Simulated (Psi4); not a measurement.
# MN15/def2-QZVPD (core potential, sweep point 6) run of AgF (SMILES [F][Ag]), part 2 of 2

Psi4 1.11.

**3. The doublet anion**

File agf.dat:

```
memory 1.6 GB

molecule mol {
  -1 2
  F      1.62516447    -0.63173544     0.80426744
  Ag    -1.56941755     0.51797393    -0.79651956
  units bohr
  symmetry c1
}

set basis def2-QZVPD
set reference uks
set puream true
set scf_type pk
set dft_radial_points 99
set dft_spherical_points 590
set maxiter 150

result, w = energy("mn15", return_wfn=True)
```

Run with:

```console
$ psi4 agf.dat agf.out -n 1
```

agf.out:

```text
Psi4 1.11 release

   => Loading Basis Set <=

    Name: DEF2-QZVPD
    Role: ORBITAL
    Keyword: BASIS

    !!!  WARNING: ECP capability is in beta. Please check occupations closely.  !!!

         ---------------------------------------------------------
                                   SCF
                              UKS Reference
                        1 Threads,   1525 MiB Core
         ---------------------------------------------------------

  ==> Geometry <==

    Molecular point group: c1
    Full point group: C_inf_v

    Geometry (in Bohr), charge = -1, multiplicity = 2:

       Center              X                  Y                   Z               Mass
    ------------   -----------------  -----------------  -----------------  -----------------
         F           -0.000000000000     0.000000000000     3.187216418413    18.998403162730
         AG           0.000000000000    -0.000000000000    -0.566409153929   106.905091600000

  Running in c1 symmetry.

  Rotational constants: A = ************  B =      0.26486  C =      0.26486 [cm^-1]
  Rotational constants: A = ************  B =   7940.27111  C =   7940.27111 [MHz]
  Nuclear repulsion =   45.555955623270691

  Charge       = -1
  Multiplicity = 2
  Electrons    = 29
  Nalpha       = 15
  Nbeta        = 14

  ==> Algorithm <==

  SCF Algorithm Type is PK.
  DIIS enabled.
  MOM disabled.
  Fractional occupation disabled.
  Guess Type is SAD.
  Energy threshold   = 1.00e-06
  Density threshold  = 1.00e-06
  Integral threshold = 1.00e-12

  ==> Primary Basis <==

  Basis Set: DEF2-QZVPD
    Blend: DEF2-QZVPD
    Number of shells: 40
    Number of basis functions: 138
    Number of Cartesian functions: 173
    Spherical Harmonics?: true
    Max angular momentum: 4

  Core potential: DEF2-QZVPD
    Number of shells: 4
    Number of ECP primitives: 14
    Number of ECP core electrons: 28
    Max angular momentum: 3

  ==> DFT Potential <==

   => LibXC <=

    Version 7.1.2

   => Composite Functional: MN15 <=

   MN15 Hybrid Meta-GGA Exchange-Correlation Functional

    Deriv               =              1
    GGA                 =           TRUE
    Meta                =           TRUE

    Exchange Hybrid     =           TRUE
    MP2 Hybrid          =          FALSE

   => Exchange Functionals <=

    1.0000   XC_HYB_MGGA_X_MN15

   => Exact (HF) Exchange <=

    0.4400               HF

   => Correlation Functionals <=

    1.0000   XC_MGGA_C_MN15

   => LibXC Density Thresholds  <==

    XC_MGGA_C_MN15:  1.00E-15
    XC_HYB_MGGA_X_MN15:  1.00E-15

   => Molecular Quadrature <=

    Radial Scheme          =       TREUTLER
    Pruning Scheme         =           NONE
    Nuclear Scheme         =       TREUTLER

    Blocking Scheme        =         OCTREE
    BS radius alpha        =              1
    Pruning alpha          =              1
    Radial Points          =             99
    Spherical Points       =            590
    Total Points           =         113064
    Total Blocks           =            957
    Max Points             =            256
    Max Functions          =            138
    Weights Tolerance      =       1.00E-15

  ==> Integral Setup <==

  Using in-core PK algorithm.
   Calculation information:
      Number of atoms:                   2
      Number of AO shells:              40
      Number of primitives:             61
      Number of atomic orbitals:       173
      Number of basis functions:       138

      Integral cutoff                 1.00e-12
      Number of threads:                 1

  Performing in-core PK
  Using 91996872 doubles for integral storage.
  We computed 322242 shell quartets total.
  Whereas there are 336610 unique shell quartets.

  ==> DiskJK: Disk-Based J/K Matrices <==

    J tasked:                  Yes
    K tasked:                  Yes
    wK tasked:                  No
    Memory [MiB]:             1029
    Schwarz Cutoff:          1E-12

  Cached 12.5% of DFT collocation blocks in 0.111 [GiB].

  Minimum eigenvalue in the overlap matrix is 1.4333039426E-03.
  Reciprocal condition number of the overlap matrix is 2.7565038330E-04.
    Using symmetric orthogonalization.

  ==> Pre-Iterations <==

  SCF Guess: Superposition of Atomic Densities via on-the-fly atomic UHF (no occupation information).

   -------------------------
    Irrep   Nso     Nmo
   -------------------------
     A        138     138
   -------------------------
    Total     138     138
   -------------------------

  ==> Iterations <==

                        Total Energy        Delta E     RMS |[F,P]|

   @UKS iter SAD:  -245.94847013299790   -2.45948e+02   0.00000e+00
   @UKS iter   1:  -246.39940261489630   -4.50932e-01   5.95283e-03 DIIS/ADIIS
   @UKS iter   2:  -243.01398142573041    3.38542e+00   2.11854e-02 DIIS/ADIIS
   @UKS iter   3:  -246.57601984909539   -3.56204e+00   1.67587e-03 DIIS/ADIIS
   @UKS iter   4:  -246.58680911105236   -1.07893e-02   5.22119e-04 DIIS/ADIIS
   @UKS iter   5:  -246.58862814536073   -1.81903e-03   2.26964e-04 DIIS/ADIIS
   @UKS iter   6:  -246.58904189166572   -4.13746e-04   8.37152e-05 DIIS
   @UKS iter   7:  -246.58913365588171   -9.17642e-05   4.48611e-05 DIIS
   @UKS iter   8:  -246.58916912641033   -3.54705e-05   2.07978e-05 DIIS
   @UKS iter   9:  -246.58919181941769   -2.26930e-05   5.70438e-06 DIIS
   @UKS iter  10:  -246.58919335784188   -1.53842e-06   9.44191e-07 DIIS
   @UKS iter  11:  -246.58919341943840   -6.15965e-08   3.70870e-07 DIIS
  Energy and wave function converged.

  ==> Post-Iterations <==

   Electrons on quadrature grid:
      Nalpha   =   15.0000003994 ; deviation = 3.994e-07
      Nbeta    =   14.0000004183 ; deviation = 4.183e-07
      Ntotal   =   29.0000008177 ; deviation = 8.177e-07

   @Spin Contamination Metric:   3.884698237E-03
   @S^2 Expected:                7.500000000E-01
   @S^2 Observed:                7.538846982E-01
   @S   Expected:                5.000000000E-01
   @S   Observed:                5.000000000E-01

    Orbital Energies [Eh]
    ---------------------

    Alpha Occupied:

       1A    -24.028449     2A     -3.435214     3A     -2.085113
       4A     -2.085113     5A     -2.084379     6A     -0.874325
       7A     -0.239052     8A     -0.201975     9A     -0.201975
      10A     -0.162987    11A     -0.162987    12A     -0.129487
      13A     -0.129487    14A     -0.114663    15A     -0.002198

    Alpha Virtual:

      16A      0.140960    17A      0.140960    18A      0.159476
      19A      0.215693    20A      0.260117    21A      0.260117
      22A      0.272601    23A      0.292176    24A      0.292176
      25A      0.328186    26A      0.479640    27A      0.483167
      28A      0.483167    29A      0.547830    30A      0.547830
      31A      0.578765    32A      0.688050    33A      0.691605
      34A      0.691605    35A      0.693983    36A      0.693983
      37A      0.724544    38A      0.738960    39A      0.738960
      40A      0.810377    41A      0.884319    42A      0.884319
      43A      1.190907    44A      1.388135    45A      1.406787
      46A      1.406787    47A      1.407185    48A      1.407185
      49A      1.428357    50A      1.428357    51A      1.434161
      52A      1.434161    53A      1.507117    54A      1.507117
      55A      1.513421    56A      1.603573    57A      1.968574
      58A      1.968584    59A      2.067446    60A      2.067446
      61A      2.112478    62A      2.165195    63A      2.165195
      64A      2.653700    65A      2.975436    66A      3.116490
      67A      3.116490    68A      3.169289    69A      3.169289
      70A      3.182075    71A      3.182075    72A      3.291534
      73A      3.291534    74A      3.374167    75A      3.765348
      76A      3.969328    77A      3.969328    78A      4.022609
      79A      4.022609    80A      4.231154    81A      4.302888
      82A      4.398056    83A      4.398056    84A      4.413294
      85A      4.413312    86A      4.590599    87A      4.590599
      88A      4.728621    89A      5.409081    90A      5.409081
      91A      5.410456    92A      5.410475    93A      5.515823
      94A      5.637746    95A      5.637746    96A      5.638812
      97A      5.638812    98A      5.642494    99A      5.642494
     100A      5.768577   101A      5.768577   102A      6.092034
     103A      6.445635   104A      6.445635   105A      7.008012
     106A      8.309797   107A      8.309797   108A      8.331310
     109A      8.331310   110A      8.437860   111A      8.437860
     112A      8.613119   113A     11.397509   114A     11.397704
     115A     11.403481   116A     11.403481   117A     11.405776
     118A     11.405776   119A     11.410580   120A     11.419856
     121A     11.419858   122A     14.423102   123A     14.423276
     124A     14.429442   125A     14.429442   126A     14.510037
     127A     14.510037   128A     14.625546   129A     14.764614
     130A     15.656812   131A     15.656924   132A     15.716073
     133A     15.716073   134A     15.978804   135A     35.742061
     136A     53.401681   137A    113.220519   138A    267.334817

    Beta Occupied:

       1A    -24.026468     2A     -3.433835     3A     -2.085409
       4A     -2.085409     5A     -2.078451     6A     -0.869915
       7A     -0.224379     8A     -0.198893     9A     -0.198893
      10A     -0.161911    11A     -0.161911    12A     -0.124085
      13A     -0.124085    14A     -0.106021

    Beta Virtual:

      15A      0.128630    16A      0.179111    17A      0.179111
      18A      0.202382    19A      0.244068    20A      0.258384
      21A      0.258384    22A      0.291096    23A      0.300815
      24A      0.300815    25A      0.340187    26A      0.474816
      27A      0.474816    28A      0.484042    29A      0.549686
      30A      0.549686    31A      0.586721    32A      0.686719
      33A      0.686729    34A      0.686729    35A      0.695847
      36A      0.695847    37A      0.735837    38A      0.738938
      39A      0.738938    40A      0.823655    41A      0.883296
      42A      0.883296    43A      1.191810    44A      1.397885
      45A      1.407099    46A      1.407099    47A      1.415114
      48A      1.415114    49A      1.438455    50A      1.438455
      51A      1.449789    52A      1.449789    53A      1.525315
      54A      1.525315    55A      1.540958    56A      1.607206
      57A      1.967040    58A      1.967049    59A      2.069142
      60A      2.069142    61A      2.116825    62A      2.164294
      63A      2.164294    64A      2.656570    65A      2.986330
      66A      3.118055    67A      3.118055    68A      3.172800
      69A      3.172800    70A      3.188292    71A      3.188292
      72A      3.301407    73A      3.301407    74A      3.385359
      75A      3.791233    76A      3.971299    77A      3.971299
      78A      4.033975    79A      4.033975    80A      4.236294
      81A      4.307265    82A      4.396450    83A      4.396450
      84A      4.413657    85A      4.413673    86A      4.593037
      87A      4.593037    88A      4.732091    89A      5.410096
      90A      5.410111    91A      5.411946    92A      5.411946
      93A      5.518576    94A      5.636403    95A      5.636403
      96A      5.637974    97A      5.637974    98A      5.644001
      99A      5.644001   100A      5.771317   101A      5.771317
     102A      6.099533   103A      6.445025   104A      6.445025
     105A      7.017027   106A      8.319139   107A      8.319139
     108A      8.329400   109A      8.329401   110A      8.440686
     111A      8.440686   112A      8.621519   113A     11.399891
     114A     11.400066   115A     11.405390   116A     11.405390
     117A     11.407409   118A     11.407409   119A     11.415038
     120A     11.415273   121A     11.415289   122A     14.423618
     123A     14.423618   124A     14.428239   125A     14.428424
     126A     14.522138   127A     14.522138   128A     14.639163
     129A     14.777823   130A     15.652148   131A     15.652246
     132A     15.731813   133A     15.731813   134A     15.997457
     135A     35.749587   136A     53.412739   137A    113.221767
     138A    267.331905

    Final Occupation by Irrep:
              A
    DOCC [    14 ]
    SOCC [     1 ]
    NA   [    15 ]
    NB   [    14 ]

  @UKS Final Energy:  -246.58919341943840

   => Energetics <=

    Nuclear Repulsion Energy =             45.5559556232706910
    One-Electron Energy =                -498.2755087769606916
    Two-Electron Energy =                 220.2540988330949574
    DFT Exchange-Correlation Energy =     -14.1237390988433518
    Empirical Dispersion Energy =           0.0000000000000000
    VV10 Nonlocal Energy =                  0.0000000000000000
    Total Energy =                       -246.5891934194384021

  UHF NO Occupations:
  HONO-2 :   13  A 1.9996914
  HONO-1 :   14  A 1.9989846
  HONO-0 :   15  A 1.0000000
  LUNO+0 :   16  A 0.0010154
  LUNO+1 :   17  A 0.0003086
  LUNO+2 :   18  A 0.0003086
  LUNO+3 :   19  A 0.0002589

Computation Completed

Properties will be evaluated at   0.000000,   0.000000,   0.000000 [a0]

Properties computed using the SCF density matrix

 Multipole Moments:

 ------------------------------------------------------------------------------------
     Multipole            Electronic (a.u.)      Nuclear  (a.u.)        Total (a.u.)
 ------------------------------------------------------------------------------------

 L = 1.  Multiply by 2.5417464519 to convert [e a0] to [Debye]
 Dipole X            :          0.0000123           -0.0000000            0.0000123
 Dipole Y            :         -0.0000301            0.0000000           -0.0000301
 Dipole Z            :        -18.4261178           17.9231738           -0.5029440
 Magnitude           :                                                    0.5029440

 ------------------------------------------------------------------------------------

	total time  =         28 seconds =       0.47 minutes

    Psi4 run time: 0:00:27.59
```

Wall time 29 s (1 thread of Intel Xeon Platinum 8488C (Sapphire Rapids), shared host); peak memory 1.1 GiB.

**4. What came out**

What follows sums up all 2 parts.

At MN15/def2-QZVPD (core potential, sweep point 6):

| quantity | value |
| --- | --- |
| singlet AgF: total energy | -246.53457 Eh |
| singlet AgF: dipole moment | 5.83 D |
| singlet AgF: HOMO energy | -8.99 eV |
| singlet AgF: LUMO energy | -2.51 eV |
| singlet AgF: HOMO–LUMO gap | 6.48 eV |
| doublet anion: total energy | -246.58919 Eh |
| doublet anion: HOMO energy (highest over α and β) | -0.06 eV |
| doublet anion: LUMO energy (lowest over α and β) | 3.50 eV |
| doublet anion: ⟨S²⟩ | 0.754 |
| vertical electron affinity (to the doublet anion) | 1.486 eV |

In words: At fixed nuclei the extra electron is bound by 1.49 eV (34 kcal/mol).
